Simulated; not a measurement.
# KTa: a trial structure relaxed, part 2 of 3

Aim: relax KTa from this start, PdO type (P4_2/mmc, No. 131), and see where it ends.

DFT PBE, scalar-relativistic, plane waves, PAW. The steps go on from the part before.

## 3. Full relaxation

input.yaml, as its differences from that of step 2:

```diff
@@ -13,3 +13,3 @@
 kpoints:
-  mp_grid: { grid: [4, 4, 4] }
+  mp_grid: { grid: [12, 12, 8] }
 hamiltonian:
@@ -18,3 +18,2 @@
   occupations: { method: gaussian, width: 0.1 }
-  lower_state_search: "off"
 output:
@@ -23 +22,6 @@
   eigenvalues: true
+relax:
+  adjacent_minimum: "off"
+  f_tol: 0.01
+  max_steps: 80
+  cell: { stress_tol: 0.05 }
```

On the command line:

```console
$ dft run input.yaml --threads 1 --pin off --max-ram 2560MiB --backend cpu --events-out ev --progress --plain --runs-dir out
```

Output:

```text
Warning: RAYON_NUM_THREADS=1 ignored (pool sized by the plan → 1); use --threads N
Engine: dft, aarch64-unknown-linux-gnu
Pseudopotentials: kind: paw
Pseudopotential: K, paw, valence charge 9, recommended cutoff 420 eV (normal), K.paw
Pseudopotential: Ta, paw, valence charge 13, recommended cutoff 420 eV (normal), Ta.paw
Functional definition: PBE
  parameter kappa = 0.804
  parameter beta = 0.06672455060314922
  exchange = pbe_x(kappa = kappa, mu = beta*pi^2/3)
  correlation = pbe_c(beta = beta)
Crystal: 4 atoms, lattice volume = 121.409 Å³
Basis set: ecut = 420 eV, 2377 PW (Γ), exchange–correlation on 60×60×100 points (8 copies of the dense FFT grid, shifted against one another)
Bands: 27, of which v1, the nominal top of the filled ones, is band 22 counted from 1 (21 counted from 0)
Symmetry: 16 space group operations
Space group: P42/mmc (ITA 131), of the structure as read, at distance tolerance 5.0e-5 Å
k-points: 140 of 1152
Non-local potential: K, projectors of the file, l = 0: 3, l = 1: 2, l = 2: 2
Non-local potential: Ta, projectors of the file, l = 0: 3, l = 1: 2, l = 2: 2, l = 3: 1
PAW form: soft (Blöchl's): semilocal exchange-correlation on the pseudo side does not see the compensation charge
PAW one-centre angular grid: K, 110 points (default); XC on 64 Gauss nodes
PAW one-centre angular grid: Ta, 590 points (default); XC on 64 Gauss nodes
Initial density: superposition of atomic densities (neutral atoms: chi_scale 0, normalization atom), corrected by the library's trained network
Initial wavefunctions: pseudopotential atomic-orbital guess
Functional: x = pbe(κ = 0.804, μ = 0.2195149727645171), c = pbe(β = 0.06672455060314922)
SCF iter   1: F=—  HF=-22925.079560 eV  |F-HF|=—  |Δ(HF+E_count)|=         —  Δρ=6.85e-3  dr2=4.22e-2  ethr=1.77e-3  ⟨swp⟩=5.3  Hψ=16402  notcnv=0
preconditioner: auto → LDOS  [metal: Δε(μ)=0.003 eV  Ē_g=8.514 eV  σ=0.100 eV  W_gap=0.02  n_scr=20 (ndim 8)  ℏωp=16.5 eV  f_vac=0.012  D(μ)=9.59/eV (n_scr^D=108)  β→1.0]
SCF iter   2: F=—  HF=-22925.074269 eV  |F-HF|=—  |Δ(HF+E_count)|=   5.29e-3  Δρ=1.93e-3  dr2=5.48e-3  ethr=9.60e-5  ⟨swp⟩=2.0  Hψ=5802  notcnv=0
SCF iter   3: F=—  HF=-22925.074678 eV  |F-HF|=—  |Δ(HF+E_count)|=   4.08e-4  Δρ=1.57e-3  dr2=3.51e-3  ethr=1.24e-5  ⟨swp⟩=2.1  Hψ=6870  notcnv=0
SCF iter   4: F=—  HF=-22925.073913 eV  |F-HF|=—  |Δ(HF+E_count)|=   7.65e-4  Δρ=4.90e-4  dr2=4.51e-4  ethr=7.97e-6  ⟨swp⟩=2.0  Hψ=4430  notcnv=0
SCF iter   5: F=—  HF=-22925.073910 eV  |F-HF|=—  |Δ(HF+E_count)|=   2.40e-6  Δρ=1.21e-4  dr2=1.96e-5  ethr=1.03e-6  ⟨swp⟩=2.0  Hψ=5344  notcnv=0
SCF iter   6: F=—  HF=-22925.073913 eV  |F-HF|=—  |Δ(HF+E_count)|=   3.15e-6  Δρ=3.98e-5  dr2=2.73e-6  ethr=4.45e-8  ⟨swp⟩=2.8  Hψ=6774  notcnv=0
SCF iter   7: F=-22925.073913 eV  HF=-22925.073913 eV  |F-HF|=4.84e-9  |Δ(HF+E_count)|=   2.09e-7  Δρ=5.47e-6  dr2=2.66e-8  ethr=2.27e-10  ⟨swp⟩=4.3  Hψ=18190  notcnv=0
SCF 1 converged in 7 iterations: F = -22925.073913 eV  dr2 = 2.66e-8
relax step   1: F+E_penalty+E_count = -22925.07391317 eV  Δ(F+E_penalty+E_count) = +0.000e0 eV  max|allowed force component| = 1.390e-29 eV/Å  Δτ_max = 0.0000 Å  P = +2.786 GPa  Ω = 121.409 Å³  (7 SCF iters, dr2 threshold 1.00e-7 eV, accepted)
Crystal: 4 atoms, lattice volume = 129.737 Å³
Basis set: ecut = 420 eV, 2521 PW (Γ), exchange–correlation on 60×60×100 points (8 copies of the dense FFT grid, shifted against one another)
Initial density: handed on by an earlier stage of this run
Initial wavefunctions: those handed on with the density
iter 1 solved again at ethr=5.29e-5 eV; its pass at ethr=3.10e-3 eV (dr2=2.33e-2 eV) is discarded
SCF iter   1: F=—  HF=-22925.263933 eV  |F-HF|=—  |Δ(HF+E_count)|=         —  Δρ=4.54e-3  dr2=2.10e-2  ethr=5.29e-5  ⟨swp⟩=2.6  Hψ=22333  notcnv=0
preconditioner: auto → LDOS  [metal: Δε(μ)=0.000 eV  Ē_g=8.349 eV  σ=0.100 eV  W_gap=0.00  n_scr=28 (ndim 8)  ℏωp=16.0 eV  f_vac=0.014  D(μ)=11.14/eV (n_scr^D=140)  β→1.0]
SCF iter   2: F=—  HF=-22925.261282 eV  |F-HF|=—  |Δ(HF+E_count)|=   2.65e-3  Δρ=1.26e-3  dr2=3.02e-3  ethr=4.78e-5  ⟨swp⟩=2.0  Hψ=5327  notcnv=0
SCF iter   3: F=—  HF=-22925.261453 eV  |F-HF|=—  |Δ(HF+E_count)|=   1.70e-4  Δρ=7.62e-4  dr2=1.13e-3  ethr=6.87e-6  ⟨swp⟩=2.0  Hψ=5680  notcnv=0
SCF iter   4: F=—  HF=-22925.261221 eV  |F-HF|=—  |Δ(HF+E_count)|=   2.32e-4  Δρ=3.33e-4  dr2=2.40e-4  ethr=2.57e-6  ⟨swp⟩=2.0  Hψ=5702  notcnv=0
SCF iter   5: F=—  HF=-22925.261211 eV  |F-HF|=—  |Δ(HF+E_count)|=   9.33e-6  Δρ=6.14e-5  dr2=6.80e-6  ethr=5.46e-7  ⟨swp⟩=2.1  Hψ=4795  notcnv=0
SCF iter   6: F=—  HF=-22925.261213 eV  |F-HF|=—  |Δ(HF+E_count)|=   2.07e-6  Δρ=4.55e-5  dr2=2.36e-6  ethr=1.54e-8  ⟨swp⟩=2.7  Hψ=7027  notcnv=0
SCF iter   7: F=-22925.261213 eV  HF=-22925.261213 eV  |F-HF|=5.83e-9  |Δ(HF+E_count)|=   3.84e-7  Δρ=7.09e-6  dr2=6.39e-8  ethr=9.09e-10  ⟨swp⟩=3.0  Hψ=15286  notcnv=0
SCF 2 converged in 7 iterations: F = -22925.261213 eV  dr2 = 6.39e-8
relax step   2: F+E_penalty+E_count = -22925.26121290 eV  Δ(F+E_penalty+E_count) = -1.873e-1 eV  max|allowed force component| = 2.082e-17 eV/Å  Δτ_max = 0.0000 Å  P = +1.635 GPa  Ω = 129.737 Å³  energy of the carried Pulay correction = -7.037e-4 eV  (7 SCF iters, dr2 threshold 4.00e-7 eV, accepted)
Crystal: 4 atoms, lattice volume = 134.830 Å³
Basis set: ecut = 420 eV, 2651 PW (Γ), exchange–correlation on 60×60×100 points (8 copies of the dense FFT grid, shifted against one another)
iter 1 solved again at ethr=3.97e-5 eV; its pass at ethr=3.10e-3 eV (dr2=1.75e-2 eV) is discarded
SCF iter   1: F=—  HF=-22925.443223 eV  |F-HF|=—  |Δ(HF+E_count)|=         —  Δρ=4.06e-3  dr2=1.58e-2  ethr=3.97e-5  ⟨swp⟩=2.0  Hψ=22344  notcnv=0
preconditioner: auto → LDOS  [metal: Δε(μ)=0.004 eV  Ē_g=8.203 eV  σ=0.100 eV  W_gap=0.02  n_scr=28 (ndim 8)  ℏωp=15.7 eV  f_vac=0.012  D(μ)=10.82/eV (n_scr^D=132)  β→1.0]
SCF iter   2: F=—  HF=-22925.442003 eV  |F-HF|=—  |Δ(HF+E_count)|=   1.22e-3  Δρ=1.09e-3  dr2=2.32e-3  ethr=3.60e-5  ⟨swp⟩=2.9  Hψ=5904  notcnv=0
SCF iter   3: F=—  HF=-22925.442172 eV  |F-HF|=—  |Δ(HF+E_count)|=   1.69e-4  Δρ=8.07e-4  dr2=1.15e-3  ethr=5.28e-6  ⟨swp⟩=3.0  Hψ=6892  notcnv=0
SCF iter   4: F=—  HF=-22925.441944 eV  |F-HF|=—  |Δ(HF+E_count)|=   2.28e-4  Δρ=3.40e-4  dr2=2.35e-4  ethr=2.61e-6  ⟨swp⟩=2.8  Hψ=6837  notcnv=0
SCF iter   5: F=—  HF=-22925.442066 eV  |F-HF|=—  |Δ(HF+E_count)|=   1.22e-4  Δρ=1.27e-4  dr2=2.66e-5  ethr=5.34e-7  ⟨swp⟩=2.0  Hψ=5368  notcnv=0
SCF iter   6: F=—  HF=-22925.442064 eV  |F-HF|=—  |Δ(HF+E_count)|=   2.09e-6  Δρ=3.19e-5  dr2=1.48e-6  ethr=6.06e-8  ⟨swp⟩=2.8  Hψ=6157  notcnv=0
SCF iter   7: F=-22925.442064 eV  HF=-22925.442064 eV  |F-HF|=1.07e-8  |Δ(HF+E_count)|=   6.46e-7  Δρ=4.69e-6  dr2=3.95e-8  ethr=9.09e-10  ⟨swp⟩=5.5  Hψ=14959  notcnv=0
SCF 3 converged in 7 iterations: F = -22925.442064 eV  dr2 = 3.95e-8
relax step   3: F+E_penalty+E_count = -22925.44206449 eV  Δ(F+E_penalty+E_count) = -1.809e-1 eV  max|allowed force component| = 7.100e-30 eV/Å  Δτ_max = 0.0000 Å  P = +1.031 GPa  Ω = 134.830 Å³  energy of the carried Pulay correction = -1.117e-3 eV  (7 SCF iters, dr2 threshold 4.00e-7 eV, accepted)
[... from here on, the SCF cycles and remarks between the steps are left out ...]
relax step   4: F+E_penalty+E_count = -22925.70201280 eV  Δ(F+E_penalty+E_count) = -2.599e-1 eV  max|allowed force component| = 3.469e-18 eV/Å  Δτ_max = 0.0000 Å  P = +0.601 GPa  Ω = 137.567 Å³  energy of the carried Pulay correction = -1.340e-3 eV  (6 SCF iters, dr2 threshold 4.00e-7 eV, accepted)
relax step   5: F+E_penalty+E_count = -22926.09826765 eV  Δ(F+E_penalty+E_count) = -3.963e-1 eV  max|allowed force component| = 2.465e-30 eV/Å  Δτ_max = 0.0000 Å  P = +0.067 GPa  Ω = 138.157 Å³  energy of the carried Pulay correction = -1.398e-3 eV  (6 SCF iters, dr2 threshold 4.00e-7 eV, accepted)
relax step   6: F+E_penalty+E_count = -22926.66357526 eV  Δ(F+E_penalty+E_count) = -5.653e-1 eV  max|allowed force component| = 4.770e-18 eV/Å  Δτ_max = 0.0000 Å  P = -0.653 GPa  Ω = 136.629 Å³  energy of the carried Pulay correction = -1.296e-3 eV  (6 SCF iters, dr2 threshold 4.00e-7 eV, accepted)
relax step   7: F+E_penalty+E_count = -22927.41399685 eV  Δ(F+E_penalty+E_count) = -7.504e-1 eV  max|allowed force component| = 3.253e-19 eV/Å  Δτ_max = 0.0000 Å  P = -1.515 GPa  Ω = 132.891 Å³  energy of the carried Pulay correction = -1.021e-3 eV  (6 SCF iters, dr2 threshold 4.00e-7 eV, accepted)
relax step   8: F+E_penalty+E_count = -22928.33810376 eV  Δ(F+E_penalty+E_count) = -9.241e-1 eV  max|allowed force component| = 3.469e-18 eV/Å  Δτ_max = 0.0000 Å  P = -2.597 GPa  Ω = 127.374 Å³  energy of the carried Pulay correction = -5.932e-4 eV  (6 SCF iters, dr2 threshold 4.00e-7 eV, accepted)
relax step   9: F+E_penalty+E_count = -22929.52608320 eV  Δ(F+E_penalty+E_count) = -1.188e0 eV  max|allowed force component| = 6.939e-18 eV/Å  Δτ_max = 0.0000 Å  P = -3.151 GPa  Ω = 117.138 Å³  energy of the carried Pulay correction = +2.691e-4 eV  (6 SCF iters, dr2 threshold 4.00e-7 eV, accepted)
relax step  10: F+E_penalty+E_count = -22930.65973761 eV  Δ(F+E_penalty+E_count) = -1.134e0 eV  max|allowed force component| = 1.388e-17 eV/Å  Δτ_max = 0.0000 Å  P = -2.741 GPa  Ω = 106.393 Å³  energy of the carried Pulay correction = +1.262e-3 eV  (6 SCF iters, dr2 threshold 4.00e-7 eV, accepted)
relax step  11: F+E_penalty+E_count = -22931.58108535 eV  Δ(F+E_penalty+E_count) = -9.213e-1 eV  max|allowed force component| = 1.110e-16 eV/Å  Δτ_max = 0.0000 Å  P = -0.319 GPa  Ω = 95.773 Å³  energy of the carried Pulay correction = +2.343e-3 eV  (6 SCF iters, dr2 threshold 4.00e-7 eV, accepted)
relax step  12: F+E_penalty+E_count = -22932.00782719 eV  Δ(F+E_penalty+E_count) = -4.267e-1 eV  max|allowed force component| = 1.318e-16 eV/Å  Δτ_max = 0.0000 Å  P = +1.466 GPa  Ω = 89.883 Å³  energy of the carried Pulay correction = +2.981e-3 eV  (6 SCF iters, dr2 threshold 4.00e-7 eV, accepted)
relax step  13: F+E_penalty+E_count = -22932.03769517 eV  Δ(F+E_penalty+E_count) = -2.987e-2 eV  max|allowed force component| = 7.633e-17 eV/Å  Δτ_max = 0.0000 Å  P = -2.249 GPa  Ω = 91.638 Å³  energy of the carried Pulay correction = +2.768e-3 eV  (6 SCF iters, dr2 threshold 4.00e-7 eV, accepted)
relax step  14: F+E_penalty+E_count = -22931.99117453 eV  Δ(F+E_penalty+E_count) = +4.652e-2 eV  max|allowed force component| = 1.318e-16 eV/Å  Δτ_max = 0.0000 Å  P = +4.011 GPa  Ω = 85.403 Å³  energy of the carried Pulay correction = +3.494e-3 eV  (6 SCF iters, dr2 threshold 4.00e-7 eV, rejected (line search))
relax step  15: F+E_penalty+E_count = -22932.05261107 eV  Δ(F+E_penalty+E_count) = -1.492e-2 eV  max|allowed force component| = 2.465e-30 eV/Å  Δτ_max = 0.0000 Å  P = -0.936 GPa  Ω = 90.561 Å³  energy of the carried Pulay correction = +2.892e-3 eV  (8 SCF iters, accepted)
relax step  16: F+E_penalty+E_count = -22932.05614434 eV  Δ(F+E_penalty+E_count) = -3.533e-3 eV  max|allowed force component| = 2.776e-17 eV/Å  Δτ_max = 0.0000 Å  P = -0.023 GPa  Ω = 89.903 Å³  energy of the carried Pulay correction = +2.970e-3 eV  (6 SCF iters, dr2 threshold 4.00e-7 eV, accepted)
relax step  17: F+E_penalty+E_count = -22932.05614845 eV  Δ(F+E_penalty+E_count) = -4.110e-6 eV  max|allowed force component| = 7.633e-17 eV/Å  Δτ_max = 0.0000 Å  P = -0.000 GPa  Ω = 89.888 Å³  energy of the carried Pulay correction = +2.971e-3 eV  (6 SCF iters, dr2 threshold 7.95e-9 eV, accepted)
relax step  18: F+E_penalty+E_count = -22932.78788221 eV  Δ(F+E_penalty+E_count) = -7.317e-1 eV  max|allowed force component| = 7.633e-17 eV/Å  Δτ_max = 0.0000 Å  P = +7.060 GPa  Ω = 89.888 Å³  stress off target by 2.06e1 GPa  SCF on the basis re-selected at this cell (its energy is not comparable with the rows above)  (9 SCF iters)
relax step  19: F+E_penalty+E_count = -22933.11781345 eV  Δ(F+E_penalty+E_count) = -3.299e-1 eV  max|allowed force component| = 4.163e-17 eV/Å  Δτ_max = 0.0000 Å  P = +5.529 GPa  Ω = 92.309 Å³  energy of the carried Pulay correction = -3.055e-4 eV  (6 SCF iters, dr2 threshold 4.00e-7 eV, accepted)
relax step  20: F+E_penalty+E_count = -22933.38281977 eV  Δ(F+E_penalty+E_count) = -2.650e-1 eV  max|allowed force component| = 5.204e-17 eV/Å  Δτ_max = 0.0000 Å  P = +4.330 GPa  Ω = 94.615 Å³  energy of the carried Pulay correction = -5.888e-4 eV  (6 SCF iters, dr2 threshold 4.00e-7 eV, accepted)
relax step  21: F+E_penalty+E_count = -22933.59552281 eV  Δ(F+E_penalty+E_count) = -2.127e-1 eV  max|allowed force component| = 8.327e-17 eV/Å  Δτ_max = 0.0000 Å  P = +3.439 GPa  Ω = 96.666 Å³  energy of the carried Pulay correction = -8.345e-4 eV  (6 SCF iters, dr2 threshold 4.00e-7 eV, accepted)
relax step  22: F+E_penalty+E_count = -22933.75278911 eV  Δ(F+E_penalty+E_count) = -1.573e-1 eV  max|allowed force component| = 5.551e-17 eV/Å  Δτ_max = 0.0000 Å  P = +2.472 GPa  Ω = 98.866 Å³  energy of the carried Pulay correction = -1.092e-3 eV  (6 SCF iters, dr2 threshold 4.00e-7 eV, accepted)
relax step  23: F+E_penalty+E_count = -22933.84738267 eV  Δ(F+E_penalty+E_count) = -9.459e-2 eV  max|allowed force component| = 3.816e-17 eV/Å  Δτ_max = 0.0000 Å  P = +1.125 GPa  Ω = 101.952 Å³  energy of the carried Pulay correction = -1.445e-3 eV  (6 SCF iters, dr2 threshold 4.00e-7 eV, accepted)
relax step  24: F+E_penalty+E_count = -22933.88230935 eV  Δ(F+E_penalty+E_count) = -3.493e-2 eV  max|allowed force component| = 8.674e-18 eV/Å  Δτ_max = 0.0000 Å  P = +0.612 GPa  Ω = 103.702 Å³  energy of the carried Pulay correction = -1.639e-3 eV  (6 SCF iters, dr2 threshold 4.00e-7 eV, accepted)
relax step  25: F+E_penalty+E_count = -22933.88458048 eV  Δ(F+E_penalty+E_count) = -2.271e-3 eV  max|allowed force component| = 1.041e-17 eV/Å  Δτ_max = 0.0000 Å  P = +0.013 GPa  Ω = 104.970 Å³  energy of the carried Pulay correction = -1.778e-3 eV  (6 SCF iters, dr2 threshold 4.00e-7 eV, accepted)
relax step  26: F+E_penalty+E_count = -22933.89387885 eV  Δ(F+E_penalty+E_count) = -9.298e-3 eV  max|allowed force component| = 1.561e-17 eV/Å  Δτ_max = 0.0000 Å  P = +0.109 GPa  Ω = 104.970 Å³  stress off target by 2.35e-1 GPa  SCF on the basis re-selected at this cell (its energy is not comparable with the rows above)  (6 SCF iters)
relax step  27: F+E_penalty+E_count = -22933.89402000 eV  Δ(F+E_penalty+E_count) = -1.412e-4 eV  max|allowed force component| = 2.465e-30 eV/Å  Δτ_max = 0.0000 Å  P = +0.004 GPa  Ω = 105.248 Å³  energy of the carried Pulay correction = -3.321e-5 eV  (6 SCF iters, dr2 threshold 1.38e-7 eV, accepted)
iter 1 solved again at ethr=5.83e-6 eV; its pass at ethr=3.10e-3 eV (dr2=2.57e-3 eV) is discarded
SCF iter   1: F=—  HF=-22933.894444 eV  |F-HF|=—  |Δ(HF+E_count)|=         —  Δρ=7.64e-5  dr2=2.36e-7  ethr=5.83e-6  ⟨swp⟩=2.1  Hψ=26381  notcnv=0
eigensolver tolerance schedule: the retry pair's looser diagonalisation over-reported the residual by 10893.99 of it (diagonalisation noise at an unbounded share of the residual, at the tolerance the schedule requests for it); recorded, not acted on — ethr = c·dr2/N_el stays at c = 1.0e-1
preconditioner: auto → Kerker (q_TF=auto, 2.359 Å⁻¹)  [metal: Δε(μ)=0.003 eV  Ē_g=10.097 eV  σ=0.100 eV  W_gap=0.02  n_scr=20 (ndim 8)  ℏωp=17.7 eV  f_vac=0.000  D(μ)=5.78/eV (n_scr^D=48)]
SCF iter   2: F=—  HF=-22933.894039 eV  |F-HF|=—  |Δ(HF+E_count)|=   4.05e-4  Δρ=3.86e-5  dr2=4.77e-8  ethr=5.35e-10  ⟨swp⟩=3.1  Hψ=7125  notcnv=0
SCF iter   3: F=—  HF=-22933.894051 eV  |F-HF|=—  |Δ(HF+E_count)|=   1.20e-5  Δρ=1.51e-5  dr2=9.50e-9  ethr=1.09e-10  ⟨swp⟩=1.3  Hψ=3847  notcnv=0
SCF iter   4: F=—  HF=-22933.894053 eV  |F-HF|=—  |Δ(HF+E_count)|=   2.15e-6  Δρ=5.01e-7  dr2=5.08e-10  ethr=2.16e-11  ⟨swp⟩=2.0  Hψ=5194  notcnv=0
SCF iter   5: F=—  HF=-22933.894053 eV  |F-HF|=—  |Δ(HF+E_count)|=  3.02e-10  Δρ=2.34e-7  dr2=1.45e-10  ethr=1.15e-12  ⟨swp⟩=1.9  Hψ=4228  notcnv=0
SCF iter   6: F=-22933.894053 eV  HF=-22933.894053 eV  |F-HF|=3.64e-12  |Δ(HF+E_count)|=  5.09e-11  Δρ=1.04e-7  dr2=2.63e-11  ethr=1.00e-12  ⟨swp⟩=3.4  Hψ=12777  notcnv=0
the search or the solves at the SCF's close seem to have found levels that the self-consistency loop had missed (the run counts 1). By its estimate they hold under 1e-12 electrons; where the run keeps them, the occupations were computed again with them
SCF 28 converged in 6 iterations: F = -22933.894053 eV  dr2 = 2.63e-11
relax step  28: F+E_penalty+E_count = -22933.89405284 eV  Δ(F+E_penalty+E_count) = -3.283e-5 eV  max|allowed force component| = 1.735e-18 eV/Å  Δτ_max = 0.0000 Å  P = +0.004 GPa  Ω = 105.248 Å³  stress off target by 8.53e-3 GPa  SCF on the basis re-selected at this cell (its energy is not comparable with the rows above)  (6 SCF iters)
basis re-selected at this cell: Δ(F+E_penalty+E_count) = -3.283e-5 eV, ΔP = +0.000 GPa vs the last step (what re-selecting the basis moved, of the pressure what is left beyond the Pulay correction that the steps carried, after the strain that the cell walked since its last selection, with what the two solves' SCF thresholds leave and, on support functions, any second-order correction that the steps lacked; it is no measure of the basis error at this ecutwfc). This SCF's stress stands 8.53e-3 GPa from its target on what of the cell is left free (relax.cell.stress_tol is 5.00e-2 GPa) and its largest allowed force component is 1.73e-18 eV/Å (relax.f_tol is 1.00e-2 eV/Å): within both
SCF converged after 6 iterations
Free energy (F): -22933.894053 eV
Harris-Foulkes:  -22933.894053 eV  (|F-HF|=3.64e-12)
Internal energy: -22933.865161 eV  (E = F + TS)
E sigma→0 (E₀):  -22933.879607 eV
Entropy (-TS):   -0.028892 eV (-7.223 meV/atom)
Fermi energy:    10.146549 eV
--- Per-component energies (eV) ---
  E_band       = -572.816186
  E_kinetic    = 1235.692392
  E_local      = -2866.636015  (includes V_loc(G=0)·N_el)
  E_nonlocal   = 56.262122
  E_hartree    = 1008.345870
  E_xc         = -703.010435
  E_vxc        = -732.412914  (∫ρ·V_xc dr)
  E_paw        = -18356.213561  (= ΣΔE_a)
  E_vpaw       = -282.413931  (= ΣTr[D̂ρ^β])
  E_aug_tail   = 0.000292  (compensation charges beyond the density's cutoff)
  E_ewald      = -3308.305824
  E_smearing   = -0.028892  (= −TS)
  E_closure    = 0.000000  (closes the sum)
  Σ components = -22933.894053   (vs F -22933.894053, Δ=0.00e0)
--- Forces (eV/Å), atoms counted from 1 ---
  atom   1  K     -0.00000000     0.00000000     0.00000000
  atom   2  K      0.00000000     0.00000000     0.00000000
  atom   3  Ta     0.00000000     0.00000000     0.00000000
  atom   4  Ta     0.00000000     0.00000000     0.00000000
  max |Σ_I F_I| component: 6.94e-18 eV/Å
--- Stress (GPa, compression-positive) ---
        0.001336       0.000000       0.000000
        0.000000       0.001336       0.000000
        0.000000       0.000000       0.008533
  P = ⅓ Tr σ = 0.0037 GPa (0.037 kbar)
--- Band table (eV; the first three rows and the last of 140) ---
  k-point 0: bands = ["-57.6769", "-57.6769", "-24.2689", "-24.2679", "-23.6677", "-23.6677", "-23.6677", "-23.6677", "-22.4920", "-22.4904", "-5.7160", "-5.6996", "-4.7569", "-4.7569", "-4.7451", "-4.7451", "4.4072", "4.6676", "8.0825", "8.0916", "8.2152", "8.2785", "9.2424", "10.0830", "11.5004", "12.0703", "12.9943"]
  k-point 1: bands = ["-57.6769", "-57.6769", "-24.2688", "-24.2679", "-23.6677", "-23.6677", "-23.6677", "-23.6677", "-22.4920", "-22.4905", "-5.7154", "-5.7002", "-4.7569", "-4.7569", "-4.7451", "-4.7451", "4.4163", "4.6568", "8.0829", "8.0913", "8.2193", "8.2772", "9.2670", "10.0382", "11.5347", "12.0554", "12.9952"]
  k-point 2: bands = ["-57.6769", "-57.6769", "-24.2687", "-24.2680", "-23.6677", "-23.6677", "-23.6677", "-23.6677", "-22.4918", "-22.4907", "-5.7136", "-5.7020", "-4.7569", "-4.7569", "-4.7451", "-4.7451", "4.4425", "4.6264", "8.0839", "8.0903", "8.2298", "8.2731", "9.3394", "9.9207", "11.6223", "12.0111", "12.9977"]
  k-point 139: bands = ["-57.5583", "-57.5583", "-24.4479", "-24.4479", "-24.4478", "-24.4478", "-24.0744", "-24.0744", "-21.6758", "-21.6758", "-6.6609", "-6.6609", "-6.6284", "-6.6284", "-4.9537", "-4.9537", "7.1729", "7.1729", "9.5499", "9.5499", "9.8320", "9.8320", "10.7122", "10.7122", "11.4599", "11.4599", "14.0695"]
--- Relaxed structure (25 steps of the walk, 24 accepted, 3 SCFs on fresh bases) ---
  F+E_penalty+E_count = -22933.89405284 eV   max|allowed force component| = 1.735e-18 eV/Å   (the final SCF, on the basis selected at the relaxed cell)
  cell:  # Å, volume = 105.2483 Å³
    - [2.8167666177395874, -5.429972147291112e-33, 0.0]
    - [-5.908674851661149e-33, 2.8167666177395874, 0.0]
    - [0.0, 0.0, 13.265185700589452]
  atoms:
    - { symbol: K, position: [0.5, 5.793421605176888e-36, -9.499071296587646e-34] }
    - { symbol: K, position: [4.009978337133646e-35, 0.5, 0.5] }
    - { symbol: Ta, position: [-1.1445191367034841e-35, -2.1832247046065342e-36, 0.25] }
    - { symbol: Ta, position: [-2.751363207162601e-35, 3.226317718984069e-36, 0.7499999999999999] }
```

Run time: 21 min. Hardware: 1 thread of Arm Neoverse N1, shared host; peak memory 0.67 GiB.

Relaxation path:

```csv
step,energy from step 1 (eV/cell),largest force component (eV/Å),pressure (GPa),volume (Å³)
1,0.0000,0.0000,2.79,121.41
2,-0.1873,0.0000,1.63,129.74
3,-0.3682,0.0000,1.03,134.83
4,-0.6281,0.0000,0.60,137.57
5,-1.0244,0.0000,0.07,138.16
6,-1.5897,0.0000,-0.65,136.63
7,-2.3401,0.0000,-1.51,132.89
8,-3.2642,0.0000,-2.60,127.37
9,-4.4522,0.0000,-3.15,117.14
10,-5.5858,0.0000,-2.74,106.39
11,-6.5072,0.0000,-0.32,95.77
12,-6.9339,0.0000,1.47,89.88
13,-6.9638,0.0000,-2.25,91.64
14,-6.9173,0.0000,4.01,85.40
15,-6.9787,0.0000,-0.94,90.56
16,-6.9822,0.0000,-0.02,89.90
17,-6.9822,0.0000,0.00,89.89
18,-7.7140,0.0000,7.06,89.89
19,-8.0439,0.0000,5.53,92.31
20,-8.3089,0.0000,4.33,94.61
21,-8.5216,0.0000,3.44,96.67
22,-8.6789,0.0000,2.47,98.87
23,-8.7735,0.0000,1.12,101.95
24,-8.8084,0.0000,0.61,103.70
25,-8.8107,0.0000,0.01,104.97
26,-8.8200,0.0000,0.11,104.97
27,-8.8201,0.0000,0.00,105.25
28,-8.8201,0.0000,0.00,105.25
```

Step 1 is the start. Steps 18, 26, 28 each repeat the geometry before them on a plane-wave basis chosen anew, so the energy can jump there without any move. Step 14 was tried and not accepted.

|  | before | after | change |
| --- | --- | --- | --- |
| a (Å) | 4.103 | 2.817 | -31.3 % |
| b (Å) | 4.103 | 2.817 | -31.3 % |
| c (Å) | 7.213 | 13.265 | +83.9 % |
| volume (Å³/atom) | 30.35 | 26.31 | -13.3 % |
| shortest distance (Å) | 2.731 | 2.817 | +3.1 % |
| space group (0.01 Å) | P4_2/mmc | P4_2/mmc | same |

The run keeps the 16 symmetry operations of the start, so it could not have lowered the symmetry.

(Continued in part 3 of 3.)
